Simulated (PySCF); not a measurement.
# FrBr at other levels of theory, part 3 of 3

PySCF 2.14.0; each run moves one setting of the base script, with the edits that it forces. Earlier steps stand in the parts before.

### Step 4. SCF alone

Run 2 changes step after the SCF: optimize → none.

Contents of input.py:

```python
from pyscf import gto, dft

mol = gto.M(
    atom='Fr 0 0 0; Br 0 0 3.551',
    basis='crenbl',
    ecp={'Fr': 'crenbl', 'Br': 'crenbl'},
    charge=0,
    spin=0,
    verbose=4,
)
mf = dft.RKS(mol, xc='hcth407')
mf.kernel()
mf.dip_moment()
print('orbital energies (hartree):', mf.mo_energy[..., max(0, mol.nelec[1]-3):mol.nelec[0]+3].round(4))
```

Started as:

```sh
OMP_NUM_THREADS=1 python input.py
```

The log of the run (excerpt; [...] marks lines left out):

```text
[lines on the frontier levels of each cycle are left out]
[... 50 set-up lines left out, the same as in an earlier log ...]
init E= -150.80263027729
cycle= 1 E= -176.172291268744  delta_E= -25.4  |g|= 0.684  |ddm|= 43.3
cycle= 2 E= -174.160459024064  delta_E= 2.01  |g|= 1.89  |ddm|= 12.9
cycle= 3 E= -176.295246610701  delta_E= -2.13  |g|= 0.215  |ddm|= 12.7
cycle= 4 E= -176.310932234304  delta_E= -0.0157  |g|= 0.0794  |ddm|= 1.94
cycle= 5 E= -176.312557176299  delta_E= -0.00162  |g|= 0.0188  |ddm|= 0.374
cycle= 6 E= -176.312731307177  delta_E= -0.000174  |g|= 0.00377  |ddm|= 0.197
cycle= 7 E= -176.312735397487  delta_E= -4.09e-06  |g|= 0.000555  |ddm|= 0.0286
cycle= 8 E= -176.31273551867  delta_E= -1.21e-07  |g|= 0.000272  |ddm|= 0.00381
cycle= 9 E= -176.312735549318  delta_E= -3.06e-08  |g|= 2.12e-05  |ddm|= 0.00154
cycle= 10 E= -176.312735549668  delta_E= -3.5e-10  |g|= 4.52e-06  |ddm|= 0.000202
Extra cycle  E= -176.312735549663  delta_E= 5.83e-12  |g|= 6.62e-06  |ddm|= 0.000115
converged SCF energy = -176.312735549663
Dipole moment(X, Y, Z, Debye):  0.00000, -0.00000, -12.31784
orbital energies (hartree): [-0.1618 -0.1516 -0.1516 -0.0883 -0.0327 -0.0327]
```

Run time: 2.4 s. Hardware: 1 thread of Arm Neoverse V2, shared host.

Outcome: E(SCF) = -176.312736 Eh (no change), 10 cycles, μ = 12.32 D.

The bond length is a typed value, not an optimised one.

### Step 5. Side by side

This closing draws on all 3 parts.

| run | E(SCF) (hartree) | from base (eV) | cycles | gap (eV) | SCF dipole (D) | after the SCF |
| --- | --- | --- | --- | --- | --- | --- |
| base | -176.312736 | 0 | 10 | 1.72 | n/a | bond 3.234 Å, -0.121 eV |
| scan | -174.633341 | not comparable | 10 | 2.67 | n/a | bond 3.196 Å, -0.172 eV |
| SCF alone | -176.312736 | 0.0000 | 10 | 1.72 | 12.32 | n/a |

SCF columns refer to the geometry typed in the script.

Wall time on 1 thread of Arm Neoverse V2, shared host, start-up included: base 18 s; scan 35 s; SCF alone 2.4 s.

**Reading.** Total energies of different functionals can't be compared with each other; differences within one functional can.
